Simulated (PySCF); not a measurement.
# From one method to the next for ZnP (quartet), part 2 of 4

PySCF 2.14.0; each run moves one setting of the base script, with the edits that it forces. The steps go on from the part before.

### 3 NEVPT2 (ROHF)

Edit 1 changes step after the SCF: stability → nevpt2; SCF type: UHF → ROHF; active space: none → 9 electrons in 8 orbitals.

Contents of input.py:

```python
from pyscf import gto, scf, mcscf, mrpt

mol = gto.M(
    atom='Zn 0 0 0; P 0 0 2.142',
    basis='x2c-svpall',
    charge=0,
    spin=3,
    verbose=4,
)
mf = scf.ROHF(mol)
mf = mf.sfx2c1e()
mf.kernel()
mc = mcscf.CASSCF(mf, 8, 9)
mc.kernel()
mc.analyze()
mrpt.NEVPT(mc).kernel()
mf.dip_moment()
print('orbital energies (hartree):', mf.mo_energy[..., max(0, mol.nelec[1]-3):mol.nelec[0]+3].round(4))
```

Run with:

```bash
> OMP_NUM_THREADS=1 python input.py
```

The program printed:

```text
[lines on the frontier levels of each cycle are left out]
[... 20 set-up lines left out, the same as in an earlier log ...]
******** <class 'pyscf.x2c.sfx2c1e.sfX2C1eROHF'> ********
method = sfX2C1eROHF
[... 12 set-up lines left out, the same as in an earlier log ...]
num. doubly occ = 21  num. singly occ = 3
[... 5 set-up lines left out, the same as in an earlier log ...]
init E= -2135.34698789959
cycle= 1 E= -2135.29873351893  delta_E= 0.0483  |g|= 0.199  |ddm|= 1.47
cycle= 2 E= -2135.31271538428  delta_E= -0.014  |g|= 0.157  |ddm|= 0.486
cycle= 3 E= -2135.31733336735  delta_E= -0.00462  |g|= 0.0272  |ddm|= 0.107
cycle= 4 E= -2135.3190624055  delta_E= -0.00173  |g|= 0.014  |ddm|= 0.0963
cycle= 5 E= -2135.32005530114  delta_E= -0.000993  |g|= 0.00832  |ddm|= 0.0849
cycle= 6 E= -2135.32032837986  delta_E= -0.000273  |g|= 0.00206  |ddm|= 0.0656
cycle= 7 E= -2135.32033350201  delta_E= -5.12e-06  |g|= 0.000519  |ddm|= 0.00645
cycle= 8 E= -2135.32033409182  delta_E= -5.9e-07  |g|= 0.000149  |ddm|= 0.00325
cycle= 9 E= -2135.32033410896  delta_E= -1.71e-08  |g|= 3.15e-05  |ddm|= 0.000382
cycle= 10 E= -2135.32033410997  delta_E= -1.01e-09  |g|= 8.01e-06  |ddm|= 0.00011
cycle= 11 E= -2135.32033411004  delta_E= -6.73e-11  |g|= 2.42e-06  |ddm|= 2.56e-05
Extra cycle  E= -2135.32033411004  delta_E= -5e-12  |g|= 1.5e-06  |ddm|= 5.08e-06
converged SCF energy = -2135.32033411004

******** <class 'pyscf.mcscf.mc1step.CASSCF'> ********
CAS (6e+3e, 8o), ncore = 18, nvir = 28
max_cycle_macro = 50
max_cycle_micro = 4
conv_tol = 1e-07
conv_tol_grad = None
orbital rotation max_stepsize = 0.02
orbital rotation threshold for CI restart = 0.01
augmented hessian ah_max_cycle = 30
augmented hessian ah_conv_tol = 1e-12
augmented hessian ah_linear dependence = 1e-14
augmented hessian ah_level shift = 1e-08
augmented hessian ah_start_tol = 2.5
augmented hessian ah_start_cycle = 3
augmented hessian ah_grad_trust_region = 3
kf_trust_region = 3
kf_interval = 4
ci_response_space = 4
ci_grad_trust_region = 3
with_dep4 0
natorb = False
canonicalization = True
sorting_mo_energy = False
ao2mo_level = 2
internal_rotation = False
******** <class 'pyscf.fci.direct_spin1.FCISolver'> ********
max. cycles = 50
conv_tol = 1e-08
davidson only = False
linear dependence = 1e-12
level shift = 0.001
max iter space = 12
nroots = 1
pspace_size = 400
spin = None
CASCI E = -2135.32837518703  S^2 = 3.7500000
Set conv_tol_grad to 0.000316228
macro iter   1 ( 21 JK    4 micro), CASSCF E = -2135.33307145105  dE = -4.69626402e-03  S^2 = 3.7500000
               |grad[o]|=0.015  |grad[c]|=0.013  |ddm|=0.00704  |maxRot[o]|=0.313
macro iter   2 ( 21 JK    4 micro), CASSCF E = -2135.34081057702  dE = -7.73912597e-03  S^2 = 3.7500000
               |grad[o]|=0.0124  |grad[c]|=0.012  |ddm|=0.0115  |maxRot[o]|=0.311
macro iter   3 ( 21 JK    4 micro), CASSCF E = -2135.34594582042  dE = -5.13524340e-03  S^2 = 3.7500000
               |grad[o]|=0.0118  |grad[c]|=0.00519  |ddm|=0.00611  |maxRot[o]|=0.212
macro iter   4 ( 21 JK    4 micro), CASSCF E = -2135.34760548413  dE = -1.65966370e-03  S^2 = 3.7500000
               |grad[o]|=0.00691  |grad[c]|=0.00609  |ddm|=0.0041  |maxRot[o]|=0.0818
macro iter   5 ( 21 JK    4 micro), CASSCF E = -2135.34872021903  dE = -1.11473490e-03  S^2 = 3.7500000
               |grad[o]|=0.00561  |grad[c]|=0.00914  |ddm|=0.00435  |maxRot[o]|=0.0739
macro iter   6 (  7 JK    2 micro), CASSCF E = -2135.34941057508  dE = -6.90356049e-04  S^2 = 3.7500000
               |grad[o]|=0.00502  |grad[c]|=0.00971  |ddm|=0.00332  |maxRot[o]|=0.0635
macro iter   7 ( 17 JK    4 micro), CASSCF E = -2135.34993747301  dE = -5.26897925e-04  S^2 = 3.7500000
               |grad[o]|=0.00398  |grad[c]|=0.0142  |ddm|=0.00341  |maxRot[o]|=0.0699
macro iter   8 ( 21 JK    4 micro), CASSCF E = -2135.35016168306  dE = -2.24210055e-04  S^2 = 3.7500000
               |grad[o]|=0.00315  |grad[c]|=0.0123  |ddm|=0.00197  |maxRot[o]|=0.0368
macro iter   9 ( 21 JK    4 micro), CASSCF E = -2135.35027947848  dE = -1.17795414e-04  S^2 = 3.7500000
               |grad[o]|=0.0028  |grad[c]|=0.0122  |ddm|=0.00152  |maxRot[o]|=0.0262
macro iter  10 ( 21 JK    4 micro), CASSCF E = -2135.35034763421  dE = -6.81557353e-05  S^2 = 3.7500000
               |grad[o]|=0.00266  |grad[c]|=0.0121  |ddm|=0.0013  |maxRot[o]|=0.0266
[... 12 lines of further cycles left out ...]
macro iter  17 (  7 JK    2 micro), CASSCF E = -2135.35055069595  dE = -2.66496108e-05  S^2 = 3.7500000
               |grad[o]|=0.00104  |grad[c]|=0.00905  |ddm|=0.000852  |maxRot[o]|=0.0699
macro iter  18 (  7 JK    2 micro), CASSCF E = -2135.35057491166  dE = -2.42157084e-05  S^2 = 3.7500000
               |grad[o]|=0.000898  |grad[c]|=0.009  |ddm|=0.000882  |maxRot[o]|=0.0699
macro iter  19 (  7 JK    2 micro), CASSCF E = -2135.35059637035  dE = -2.14586871e-05  S^2 = 3.7500000
               |grad[o]|=0.000783  |grad[c]|=0.00896  |ddm|=0.000911  |maxRot[o]|=0.0699
macro iter  20 (  7 JK    2 micro), CASSCF E = -2135.35061475161  dE = -1.83812604e-05  S^2 = 3.7500000
               |grad[o]|=0.000684  |grad[c]|=0.00892  |ddm|=0.000939  |maxRot[o]|=0.0699
macro iter  21 (  7 JK    2 micro), CASSCF E = -2135.35062975932  dE = -1.50077185e-05  S^2 = 3.7500000
               |grad[o]|=0.00059  |grad[c]|=0.00888  |ddm|=0.000967  |maxRot[o]|=0.0699
macro iter  22 (  7 JK    2 micro), CASSCF E = -2135.35064114003  dE = -1.13807009e-05  S^2 = 3.7500000
               |grad[o]|=0.000494  |grad[c]|=0.00885  |ddm|=0.000993  |maxRot[o]|=0.0699
macro iter  23 (  7 JK    2 micro), CASSCF E = -2135.35064869847  dE = -7.55844349e-06  S^2 = 3.7500000
               |grad[o]|=0.000386  |grad[c]|=0.00883  |ddm|=0.00102  |maxRot[o]|=0.0699
macro iter  24 (  6 JK    2 micro), CASSCF E = -2135.35065168921  dE = -2.99073963e-06  S^2 = 3.7500000
               |grad[o]|=0.000257  |grad[c]|=0.00452  |ddm|=0.000549  |maxRot[o]|= 0.05
macro iter  25 (  4 JK    1 micro), CASSCF E = -2135.35065255648  dE = -8.67273229e-07  S^2 = 3.7500000
               |grad[o]|=0.000143  |grad[c]|=0.00211  |ddm|=0.000235  |maxRot[o]|=0.0336
macro iter  26 (  3 JK    1 micro), CASSCF E = -2135.35065263511  dE = -7.86326382e-08  S^2 = 3.7500000
               |grad[o]|=4.89e-05  |grad[c]|=0.000232  |ddm|=4.16e-05  |maxRot[o]|=0.00978
1-step CASSCF converged in  26 macro (351 JK  76 micro) steps
CASSCF canonicalization
Density matrix diagonal elements [1.9995776  1.98504756 1.97355714 1.00000012 1.00107261 1.00131926
 0.02292111 0.01650459]
CASSCF energy = -2135.35065263511
CASCI E = -2135.35065263511  E(CI) = -16.6842624665610  S^2 = 3.7500000
Natural occ [1.99958931 1.98703748 1.97235804 1.00110654 1.0005476  1.
 0.02290195 0.01645908]
Natural orbital (expansion on meta-Lowdin AOs) in CAS space
               #1        #2        #3        #4        #5
0 Zn 1s          0.00000   0.00003   0.00008   0.00000  -0.00008
0 Zn 2s          0.00000  -0.00027   0.00003  -0.00000   0.00015
0 Zn 3s          0.00000  -0.00146  -0.00001  -0.00000   0.00014
0 Zn 4s         -0.00000   0.45375   0.37870   0.00000   0.76530
0 Zn 5s          0.00000  -0.04553  -0.03290  -0.00000   0.12411
0 Zn 2px        -0.00032   0.00000  -0.00000  -0.00021   0.00000
0 Zn 2py        -0.00034   0.00000   0.00000  -0.00022  -0.00000
0 Zn 2pz         0.00000  -0.00042   0.00024   0.00000   0.00026
0 Zn 3px         0.06025  -0.00000  -0.00000  -0.00050  -0.00000
0 Zn 3py         0.06449  -0.00000   0.00000  -0.00053  -0.00000
0 Zn 3pz         0.00000  -0.00627   0.00273  -0.00000   0.00038
0 Zn 4px         0.00460  -0.00000  -0.00000   0.07745  -0.00000
0 Zn 4py         0.00494  -0.00000  -0.00000   0.08246   0.00000
0 Zn 4pz        -0.00000   0.07380   0.04903   0.00000  -0.24997
0 Zn 3dxy       -0.00000   0.02550   0.01044  -0.00000   0.00030
0 Zn 3dyz        0.72696  -0.00000  -0.00000  -0.03634  -0.00000
0 Zn 3dz^2       0.00000   0.00687   0.04069  -0.00000   0.07899
0 Zn 3dxz        0.67791  -0.00000  -0.00000  -0.03412   0.00000
0 Zn 3dx2-y2     0.00000  -0.00157  -0.00064  -0.00000  -0.00002
0 Zn 4dxy       -0.00000   0.00067   0.00063  -0.00000  -0.00040
0 Zn 4dyz        0.00546  -0.00000  -0.00000   0.01407   0.00000
0 Zn 4dz^2       0.00000   0.01267   0.00919   0.00000   0.05488
0 Zn 4dxz        0.00509   0.00000   0.00000   0.01322  -0.00000
0 Zn 4dx2-y2    -0.00000  -0.00004  -0.00004  -0.00000   0.00002
0 Zn 5dxy        0.00000   0.00101   0.00091  -0.00000  -0.00072
0 Zn 5dyz        0.00197  -0.00000   0.00000   0.01531   0.00000
0 Zn 5dz^2      -0.00000   0.00036  -0.00345  -0.00000   0.11892
0 Zn 5dxz        0.00184  -0.00000  -0.00000   0.01438  -0.00000
0 Zn 5dx2-y2     0.00000  -0.00006  -0.00006  -0.00000   0.00004
0 Zn 4f-3       -0.00000   0.00000   0.00000   0.00000  -0.00000
0 Zn 4f-2        0.00000  -0.00000  -0.00000   0.00000   0.00001
0 Zn 4f-1        0.00000   0.00000   0.00000   0.00080   0.00000
0 Zn 4f+0        0.00000   0.00088   0.00042   0.00000   0.00018
0 Zn 4f+1        0.00000  -0.00000  -0.00000   0.00075  -0.00000
0 Zn 4f+2        0.00000   0.00000   0.00000   0.00000  -0.00000
0 Zn 4f+3        0.00000  -0.00000   0.00000  -0.00000   0.00000
1 P 1s          -0.00000  -0.01832   0.01139   0.00000   0.00061
1 P 2s           0.00000   0.19840  -0.12411  -0.00000  -0.00165
1 P 3s           0.00000   0.76910  -0.56480  -0.00000  -0.15987
1 P 4s          -0.00000  -0.00957  -0.02064  -0.00000  -0.11774
1 P 2px         -0.02633   0.00000  -0.00000  -0.00401   0.00000
1 P 2py         -0.02874   0.00000  -0.00000  -0.00427  -0.00000
1 P 2pz          0.00000  -0.00403  -0.01137  -0.00000  -0.00114
1 P 3px          0.03293  -0.00000  -0.00000   0.67776  -0.00000
1 P 3py          0.03531  -0.00000  -0.00000   0.72160   0.00000
1 P 3pz         -0.00000  -0.38862  -0.71675  -0.00000   0.51142
1 P 4px         -0.00286  -0.00000  -0.00000   0.02196  -0.00000
[... 171 lines left out ...]
pop of  0 Zn 4f+0         0.00000
pop of  0 Zn 4f+1         0.00000
pop of  0 Zn 4f+2         0.00000
pop of  0 Zn 4f+3         0.00000
pop of  1 P 1s            1.99999
pop of  1 P 2s            1.99871
pop of  1 P 3s            1.94001
pop of  1 P 4s            0.01520
pop of  1 P 2px           1.99996
pop of  1 P 2py           1.99996
pop of  1 P 2pz           1.99998
pop of  1 P 3px           0.98626
pop of  1 P 3py           0.98625
pop of  1 P 3pz           1.57777
pop of  1 P 4px           0.00131
pop of  1 P 4py           0.00131
pop of  1 P 4pz           0.00939
pop of  1 P 3dxy          0.00007
pop of  1 P 3dyz          0.00859
pop of  1 P 3dz^2         0.02612
pop of  1 P 3dxz          0.00795
pop of  1 P 3dx2-y2       0.00001
 ** Mulliken atomic charges  **
charge of    0Zn =      0.55883
charge of    1P =     -0.55883
Mulliken spin population analysis on meta-Lowdin AOs:
 ** Mulliken pop on meta-lowdin orthogonal AOs  **
 ** Mulliken pop  **
pop of  0 Zn 1s           0.00000
pop of  0 Zn 2s           0.00000
pop of  0 Zn 3s          -0.00000
pop of  0 Zn 4s           0.57846
pop of  0 Zn 5s           0.01425
pop of  0 Zn 2px          0.00000
pop of  0 Zn 2py          0.00000
pop of  0 Zn 2pz          0.00000
pop of  0 Zn 3px          0.00000
pop of  0 Zn 3py          0.00000
pop of  0 Zn 3pz          0.00000
pop of  0 Zn 4px          0.01282
pop of  0 Zn 4py          0.01306
pop of  0 Zn 4pz          0.05953
pop of  0 Zn 3dxy        -0.00000
pop of  0 Zn 3dyz         0.00235
pop of  0 Zn 3dz^2        0.00623
pop of  0 Zn 3dxz         0.00233
pop of  0 Zn 3dx2-y2     -0.00000
pop of  0 Zn 4dxy         0.00000
pop of  0 Zn 4dyz         0.00054
pop of  0 Zn 4dz^2        0.00288
pop of  0 Zn 4dxz         0.00051
pop of  0 Zn 4dx2-y2      0.00000
pop of  0 Zn 5dxy         0.00000
pop of  0 Zn 5dyz         0.00078
pop of  0 Zn 5dz^2        0.01422
pop of  0 Zn 5dxz         0.00073
pop of  0 Zn 5dx2-y2      0.00000
pop of  0 Zn 4f-3         0.00000
pop of  0 Zn 4f-2         0.00000
pop of  0 Zn 4f-1         0.00000
pop of  0 Zn 4f+0        -0.00000
pop of  0 Zn 4f+1         0.00000
pop of  0 Zn 4f+2         0.00000
pop of  0 Zn 4f+3         0.00000
pop of  1 P 1s            0.00001
pop of  1 P 2s            0.00085
pop of  1 P 3s            0.04500
pop of  1 P 4s            0.01366
pop of  1 P 2px           0.00004
pop of  1 P 2py           0.00004
pop of  1 P 2pz           0.00000
pop of  1 P 3px           0.97289
pop of  1 P 3py           0.97212
pop of  1 P 3pz           0.26313
pop of  1 P 4px           0.00122
pop of  1 P 4py           0.00121
pop of  1 P 4pz           0.00888
pop of  1 P 3dxy          0.00003
pop of  1 P 3dyz          0.00568
pop of  1 P 3dz^2         0.00121
pop of  1 P 3dxz          0.00534
pop of  1 P 3dx2-y2       0.00000
 ** Mulliken atomic charges  **
charge of    0Zn =     29.29129
charge of    1P =     12.70871
spop of 0 Zn 1s         0.00000
spop of 0 Zn 2s         0.00000
spop of 0 Zn 3s        -0.00000
spop of 0 Zn 4s         0.57846
spop of 0 Zn 5s         0.01425
spop of 0 Zn 2px        0.00000
spop of 0 Zn 2py        0.00000
spop of 0 Zn 2pz        0.00000
spop of 0 Zn 3px        0.00000
spop of 0 Zn 3py        0.00000
spop of 0 Zn 3pz        0.00000
spop of 0 Zn 4px        0.01282
spop of 0 Zn 4py        0.01306
spop of 0 Zn 4pz        0.05953
spop of 0 Zn 3dxy      -0.00000
spop of 0 Zn 3dyz       0.00235
spop of 0 Zn 3dz^2      0.00623
spop of 0 Zn 3dxz       0.00233
spop of 0 Zn 3dx2-y2   -0.00000
spop of 0 Zn 4dxy       0.00000
spop of 0 Zn 4dyz       0.00054
spop of 0 Zn 4dz^2      0.00288
spop of 0 Zn 4dxz       0.00051
spop of 0 Zn 4dx2-y2    0.00000
spop of 0 Zn 5dxy       0.00000
spop of 0 Zn 5dyz       0.00078
spop of 0 Zn 5dz^2      0.01422
spop of 0 Zn 5dxz       0.00073
spop of 0 Zn 5dx2-y2    0.00000
spop of 0 Zn 4f-3       0.00000
spop of 0 Zn 4f-2       0.00000
spop of 0 Zn 4f-1       0.00000
spop of 0 Zn 4f+0      -0.00000
spop of 0 Zn 4f+1       0.00000
spop of 0 Zn 4f+2       0.00000
spop of 0 Zn 4f+3       0.00000
spop of 1 P 1s          0.00001
spop of 1 P 2s          0.00085
spop of 1 P 3s          0.04500
spop of 1 P 4s          0.01366
spop of 1 P 2px         0.00004
spop of 1 P 2py         0.00004
spop of 1 P 2pz         0.00000
spop of 1 P 3px         0.97289
spop of 1 P 3py         0.97212
spop of 1 P 3pz         0.26313
spop of 1 P 4px         0.00122
spop of 1 P 4py         0.00121
spop of 1 P 4pz         0.00888
spop of 1 P 3dxy        0.00003
spop of 1 P 3dyz        0.00568
spop of 1 P 3dz^2       0.00121
spop of 1 P 3dxz        0.00534
spop of 1 P 3dx2-y2     0.00000
Mulliken atomic spins:
spin of  0Zn =      0.70871
spin of  1P =      2.29129

******** <class 'pyscf.mrpt.nevpt2.NEVPT'> ********
NEVPT2 (6e+3e, 8o), ncore = 18, nvir = 28
root = 0
Natural occ [1.99958931 1.98703748 1.97235804 1.00110654 1.0005476  1.
 0.02290195 0.01645908]
Natural orbital (expansion on meta-Lowdin AOs) in CAS space
               #1        #2        #3        #4        #5
0 Zn 1s          0.00000   0.00003   0.00008   0.00000  -0.00008
0 Zn 2s          0.00000  -0.00027   0.00003  -0.00000   0.00015
0 Zn 3s          0.00000  -0.00146  -0.00001  -0.00000   0.00014
0 Zn 4s         -0.00000   0.45375   0.37870   0.00000   0.76530
0 Zn 5s          0.00000  -0.04553  -0.03290  -0.00000   0.12411
0 Zn 2px        -0.00032   0.00000  -0.00000  -0.00021   0.00000
0 Zn 2py        -0.00034   0.00000   0.00000  -0.00022  -0.00000
0 Zn 2pz         0.00000  -0.00042   0.00024   0.00000   0.00026
0 Zn 3px         0.06025  -0.00000  -0.00000  -0.00050  -0.00000
0 Zn 3py         0.06449  -0.00000   0.00000  -0.00053  -0.00000
0 Zn 3pz         0.00000  -0.00627   0.00273  -0.00000   0.00038
0 Zn 4px         0.00460  -0.00000  -0.00000   0.07745  -0.00000
0 Zn 4py         0.00494  -0.00000  -0.00000   0.08246   0.00000
0 Zn 4pz        -0.00000   0.07380   0.04903   0.00000  -0.24997
0 Zn 3dxy       -0.00000   0.02550   0.01044  -0.00000   0.00030
0 Zn 3dyz        0.72696  -0.00000  -0.00000  -0.03634  -0.00000
0 Zn 3dz^2       0.00000   0.00687   0.04069  -0.00000   0.07899
0 Zn 3dxz        0.67791  -0.00000  -0.00000  -0.03412   0.00000
0 Zn 3dx2-y2     0.00000  -0.00157  -0.00064  -0.00000  -0.00002
0 Zn 4dxy       -0.00000   0.00067   0.00063  -0.00000  -0.00040
0 Zn 4dyz        0.00546  -0.00000  -0.00000   0.01407   0.00000
0 Zn 4dz^2       0.00000   0.01267   0.00919   0.00000   0.05488
0 Zn 4dxz        0.00509   0.00000   0.00000   0.01322  -0.00000
0 Zn 4dx2-y2    -0.00000  -0.00004  -0.00004  -0.00000   0.00002
0 Zn 5dxy        0.00000   0.00101   0.00091  -0.00000  -0.00072
0 Zn 5dyz        0.00197  -0.00000   0.00000   0.01531   0.00000
0 Zn 5dz^2      -0.00000   0.00036  -0.00345  -0.00000   0.11892
0 Zn 5dxz        0.00184  -0.00000  -0.00000   0.01438  -0.00000
0 Zn 5dx2-y2     0.00000  -0.00006  -0.00006  -0.00000   0.00004
0 Zn 4f-3       -0.00000   0.00000   0.00000   0.00000  -0.00000
0 Zn 4f-2        0.00000  -0.00000  -0.00000   0.00000   0.00001
0 Zn 4f-1        0.00000   0.00000   0.00000   0.00080   0.00000
0 Zn 4f+0        0.00000   0.00088   0.00042   0.00000   0.00018
0 Zn 4f+1        0.00000  -0.00000  -0.00000   0.00075  -0.00000
0 Zn 4f+2        0.00000   0.00000   0.00000   0.00000  -0.00000
0 Zn 4f+3        0.00000  -0.00000   0.00000  -0.00000   0.00000
1 P 1s          -0.00000  -0.01832   0.01139   0.00000   0.00061
1 P 2s           0.00000   0.19840  -0.12411  -0.00000  -0.00165
1 P 3s           0.00000   0.76910  -0.56480  -0.00000  -0.15987
1 P 4s          -0.00000  -0.00957  -0.02064  -0.00000  -0.11774
1 P 2px         -0.02633   0.00000  -0.00000  -0.00401   0.00000
1 P 2py         -0.02874   0.00000  -0.00000  -0.00427  -0.00000
1 P 2pz          0.00000  -0.00403  -0.01137  -0.00000  -0.00114
1 P 3px          0.03293  -0.00000  -0.00000   0.67776  -0.00000
1 P 3py          0.03531  -0.00000  -0.00000   0.72160   0.00000
1 P 3pz         -0.00000  -0.38862  -0.71675  -0.00000   0.51142
1 P 4px         -0.00286  -0.00000  -0.00000   0.02196  -0.00000
1 P 4py         -0.00307  -0.00000   0.00000   0.02339   0.00000
1 P 4pz          0.00000  -0.00259  -0.00408  -0.00000   0.09393
1 P 3dxy        -0.00000   0.00124  -0.00265   0.00000   0.00143
1 P 3dyz        -0.01043   0.00000  -0.00000  -0.03840  -0.00000
1 P 3dz^2        0.00000   0.05774   0.04899   0.00000  -0.05696
1 P 3dxz        -0.00973   0.00000   0.00000  -0.03607   0.00000
1 P 3dx2-y2     -0.00000  -0.00008   0.00016   0.00000  -0.00009
               #6        #7        #8
0 Zn 1s         -0.00000   0.00009  -0.00000
0 Zn 2s          0.00000  -0.00018   0.00000
0 Zn 3s          0.00000   0.00045  -0.00000
0 Zn 4s          0.00000  -0.12534  -0.00000
0 Zn 5s          0.00000   0.27746  -0.00000
0 Zn 2px        -0.00023  -0.00000  -0.00003
0 Zn 2py         0.00021   0.00000  -0.00004
0 Zn 2pz         0.00000  -0.00066   0.00000
0 Zn 3px        -0.00047   0.00000  -0.00054
0 Zn 3py         0.00044   0.00000  -0.00058
0 Zn 3pz        -0.00000  -0.00039  -0.00000
0 Zn 4px         0.07665   0.00000   0.32713
0 Zn 4py        -0.07199   0.00000   0.34790
0 Zn 4pz        -0.00000  -0.57740   0.00000
0 Zn 3dxy        0.00000  -0.00051  -0.00000
0 Zn 3dyz        0.03223   0.00000  -0.00798
0 Zn 3dz^2       0.00000  -0.01381  -0.00000
0 Zn 3dxz       -0.03430   0.00000  -0.00749
0 Zn 3dx2-y2     0.00000   0.00003  -0.00000
0 Zn 4dxy       -0.00000   0.00346  -0.00000
0 Zn 4dyz       -0.01163   0.00000   0.15096
0 Zn 4dz^2       0.00000  -0.04784   0.00000
0 Zn 4dxz        0.01238   0.00000   0.14189
0 Zn 4dx2-y2    -0.00000  -0.00019   0.00000
0 Zn 5dxy        0.00000   0.01089  -0.00000
0 Zn 5dyz       -0.01296   0.00000   0.20623
0 Zn 5dz^2       0.00000   0.08737   0.00000
0 Zn 5dxz        0.01380   0.00000   0.19396
0 Zn 5dx2-y2    -0.00000  -0.00063   0.00000
0 Zn 4f-3       -0.00000   0.00000   0.00014
0 Zn 4f-2       -0.00000  -0.00213  -0.00000
0 Zn 4f-1       -0.00077  -0.00000   0.00373
0 Zn 4f+0        0.00000  -0.00182   0.00000
0 Zn 4f+1        0.00082  -0.00000   0.00351
0 Zn 4f+2        0.00000   0.00015   0.00000
0 Zn 4f+3       -0.00000  -0.00000  -0.00017
1 P 1s           0.00000  -0.00104  -0.00000
1 P 2s           0.00000   0.01078  -0.00000
1 P 3s          -0.00000   0.07890   0.00000
1 P 4s          -0.00000   0.04592  -0.00000
1 P 2px         -0.00446  -0.00000   0.00023
1 P 2py          0.00419   0.00000   0.00024
1 P 2pz         -0.00000   0.00089   0.00000
1 P 3px          0.72232   0.00000  -0.07598
1 P 3py         -0.67843   0.00000  -0.08079
1 P 3pz          0.00000  -0.23420   0.00000
1 P 4px          0.02616  -0.00000   0.07856
1 P 4py         -0.02458   0.00000   0.08356
1 P 4pz          0.00000   0.08877   0.00000
1 P 3dxy         0.00000   0.04235  -0.00000
1 P 3dyz         0.03582  -0.00000  -0.57504
1 P 3dz^2       -0.00000  -0.70049   0.00000
1 P 3dxz        -0.03814  -0.00000  -0.54094
1 P 3dx2-y2     -0.00000  -0.00242  -0.00000
<CAS-nat-orb|mo-hf>  19     18       0.70337780
<CAS-nat-orb|mo-hf>  19     19       0.70429896
<CAS-nat-orb|mo-hf>  20     20       0.85328265
<CAS-nat-orb|mo-hf>  21     21       0.93139692
<CAS-nat-orb|mo-hf>  22     23       0.99995644
<CAS-nat-orb|mo-hf>  23     24       0.99950246
<CAS-nat-orb|mo-hf>  24     22       0.99995158
<CAS-nat-orb|mo-hf>  25     28      -0.44121582
<CAS-nat-orb|mo-hf>  25     33       0.75214295
<CAS-nat-orb|mo-hf>  26     26       0.56170771
<CAS-nat-orb|mo-hf>  26     32       0.55092144
<CAS-nat-orb|mo-hf>  26     41      -0.50976049
Sr    (-1)',   E = -0.03750468030545
Si    (+1)',   E = -0.00063841011533
Sijrs (0)  ,   E = -0.22555758286716
Sijr  (+1) ,   E = -0.00947575890155
Srsi  (-1) ,   E = -0.10360185406144
Srs   (-2) ,   E = -0.03928999422488
Sij   (+2) ,   E = -0.00028461537378
Sir   (0)' ,   E = -0.01419411547196
Nevpt2 Energy = -0.430547011321545
Dipole moment(X, Y, Z, Debye):  0.00000, -0.00000, -1.44758
orbital energies (hartree): [-0.802  -0.7021 -0.3753 -0.1522 -0.1522 -0.1055  0.1875  0.1911  0.1911]
```

Run time: 14 s. Hardware: 1 thread of Arm Neoverse V1, shared host.

Outcome: E(SCF) = -2135.320334 Eh (+0.1647 eV from the base), 11 cycles, E(CAS) − E(SCF) = -0.03032 Eh, NEVPT2 = -0.43055 Eh, μ = 1.45 D (of the SCF density).

Natural occupations of the active orbitals: 2.00, 1.99, 1.97, 1.00, 1.00, 1.00, 0.02, 0.02. All lie within 0.1 of a whole number.

(Continued in part 3 of 4.)
